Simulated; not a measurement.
# Al2InN3: one candidate of a structure search

Where does this trial cell of Al2InN3 go when cell and atoms are let free?

Method: DFT PBE, scalar-relativistic, plane waves, PAW.

## Step 1: The system as given

It takes space group I4/mmm (No. 139, tetragonal). The conventional cell has a = 3.456 Å, b = 3.456 Å, c = 14.665 Å, α = 90.00°, β = 90.00°, γ = 90.00°. Al (site symmetry 4mm) has 6 N at 2.44 Å as nearest neighbours. Around In (site symmetry 4/mmm) lie 6 N at 2.44 Å. N (site symmetry 4/mmm) is surrounded by 4 In at 2.44 Å and 2 Al at 2.44 Å. N (site symmetry 4mm) is surrounded by 5 Al at 2.44 Å and 1 In at 2.44 Å.

Structure file:

```
Al In N
1.0
    -1.72825    1.72825    7.33233
     1.72825   -1.72825    7.33233
     1.72825    1.72825   -7.33233
Al In N
2 1 3
Cartesian
  0.0000 0.0000 12.2205
  0.0000 0.0000 2.4441
  0.0000 0.0000 7.3323
  0.0000 0.0000 0.0000
  0.0000 0.0000 4.8882
  0.0000 0.0000 9.7764
```

The start is an ordering of an alloy on its end members' structure types: elements ordered on the sites of the InN type, Al/In on In (I4/mmm, No. 139).

## Step 2: A first look at the guess

The input, input.yaml:

```yaml
crystal:
  lattice:
    - [-1.72824633, 1.72824633, 7.33232819]
    - [1.72824633, -1.72824633, 7.33232819]
    - [1.72824633, 1.72824633, -7.33232819]
  atoms:
    - { symbol: Al, position: [0.83333333, 0.83333333, 0.0] }
    - { symbol: Al, position: [0.16666667, 0.16666667, 0.0] }
    - { symbol: In, position: [0.5, 0.5, 0.0] }
    - { symbol: "N", position: [0.0, 0.0, 0.0] }
    - { symbol: "N", position: [0.33333333, 0.33333333, 0.0] }
    - { symbol: "N", position: [0.66666667, 0.66666667, 0.0] }
basis:
  ecutwfc: 420
kpoints:
  mp_grid: { grid: [8, 8, 8] }
hamiltonian:
  xc: pbe
scf:
  occupations: { method: gaussian, width: 0.1 }
  lower_state_search: "off"
output:
  forces: true
  stress: true
  eigenvalues: true
```

Run with:

```sh
$ dft run input.yaml --threads 1 --pin off --max-ram 2560MiB --backend cpu --events-out ev --progress --plain --runs-dir out
```

Standard output, shortened:

```text
Warning: RAYON_NUM_THREADS=1 ignored (pool sized by the plan → 1); use --threads N
[...]
Pseudopotentials: kind: paw
Pseudopotential: Al, paw, valence charge 3, recommended cutoff 420 eV (normal), Al.paw
Pseudopotential: In, paw, valence charge 13, recommended cutoff 420 eV (normal), In.paw
Pseudopotential: N, paw, valence charge 5, recommended cutoff 420 eV (normal), N.paw
Functional definition: PBE
[...]
Crystal: 6 atoms, lattice volume = 87.602 Å³
Basis set: ecut = 420 eV, 1689 PW (Γ), FFT grids on a1+a3, a2+a3, a3, exchange–correlation on 48×48×108 points (8 copies of the dense FFT grid, shifted against one another)
Bands: 23, of which v1, the nominal top of the filled ones, is band 17 counted from 1 (16 counted from 0)
[...]
Free energy (F): -7823.479949 eV
[...]
E sigma→0 (E₀):  -7823.479188 eV
Entropy (-TS):   -0.001522 eV (-0.254 meV/atom)
Fermi energy:    6.871023 eV
[...]
--- Forces (eV/Å), atoms counted from 1 ---
  atom   1  Al     0.00000000     0.00000000    -0.32261070
  atom   2  Al     0.00000000    -0.00000000     0.32261070
  atom   3  In    -0.00000000     0.00000000     0.00000000
  atom   4  N      0.00000000     0.00000000     0.00000000
  atom   5  N      0.00000000     0.00000000    -0.81921721
  atom   6  N      0.00000000     0.00000000     0.81921721
[...]
--- Stress (GPa, compression-positive) ---
      -33.331872       0.000000      -0.000000
        0.000000     -33.331872       0.000000
        0.000000       0.000000     -33.316770
  P = ⅓ Tr σ = -33.3268 GPa (-333.268 kbar)
--- Band table (eV; the first three rows and the last of 59) ---
[... band rows left out ...]
[...]
```

It took 4.9 s on 1 thread of Arm Neoverse V2, shared host; peak memory 0.38 GiB.

The probe gives pressure -33.3 GPa, largest force 0.82 eV/Å, gap on this mesh none (metal). A cheap, loose relaxation comes first.

## Step 3: Spin check on a coarse mesh

Edit input.yaml of step 2 so:

```diff
@@ -9,5 +9,5 @@
     - { symbol: In, position: [0.5, 0.5, 0.0] }
-    - { symbol: "N", position: [0.0, 0.0, 0.0] }
-    - { symbol: "N", position: [0.33333333, 0.33333333, 0.0] }
-    - { symbol: "N", position: [0.66666667, 0.66666667, 0.0] }
+    - { symbol: "N", position: [0.0, 0.0, 0.0], spin: 1.0 }
+    - { symbol: "N", position: [0.33333333, 0.33333333, 0.0], spin: 1.0 }
+    - { symbol: "N", position: [0.66666667, 0.66666667, 0.0], spin: 1.0 }
 basis:
@@ -25 +25,4 @@
   eigenvalues: true
+  populations: true
+magnetization:
+  spin_polarized: true
```

Run with:

```sh
$ dft run input.yaml --threads 1 --pin off --max-ram 2560MiB --backend cpu --events-out ev --progress --plain --runs-dir out
```

Standard output, shortened:

```text
[...]
SCF converged after 16 iterations
Magnetization: 0.0000 μB (17.0000 up, 17.0000 down)
Absolute magnetization: 0.0000 μB (∫|ρ↑−ρ↓|, with the PAW one-centre terms)
Spin contamination: 0.0000 ħ² per cell (⟨S²⟩ above its minimum at these occupations)
[...]
        0.000000      -0.000000     -33.316739
  P = ⅓ Tr σ = -33.3268 GPa (-333.268 kbar)
--- Band table (eV; the first three rows and the last of 118) ---
[... band rows left out ...]
[...]
--- Löwdin populations: 6 sites ---
  site symbol       q [e]    m [muB]
     0     Al      2.1252     0.0000
     1     Al      2.1252     0.0000
     2     In     12.1516    -0.0000
     3      N      5.8139     0.0000
     4      N      5.8122    -0.0000
     5      N      5.8122    -0.0000
  spilling = 0.004699 (of n_electrons = 34.000000)
```

It took 24 s on 1 thread of Arm Neoverse V2, shared host; peak memory 0.46 GiB.

Per atom:

```
atom  Löwdin electrons
 Al1              2.13
 Al2              2.13
 In3             12.15
  N4              5.81
  N5              5.81
  N6              5.81
```

The Löwdin counts miss 0.16 of the 34 electrons, which the atomic orbitals do not span, so they are no charges.

The same cell is solved with trial moments on N. The largest site moment that stays is 0.00 μB and the cell's total 0.00 μB. The workflow keeps spin only above 0.25 μB on a site, so the next run goes without spin.

(Part 1 of 4 ends here.)
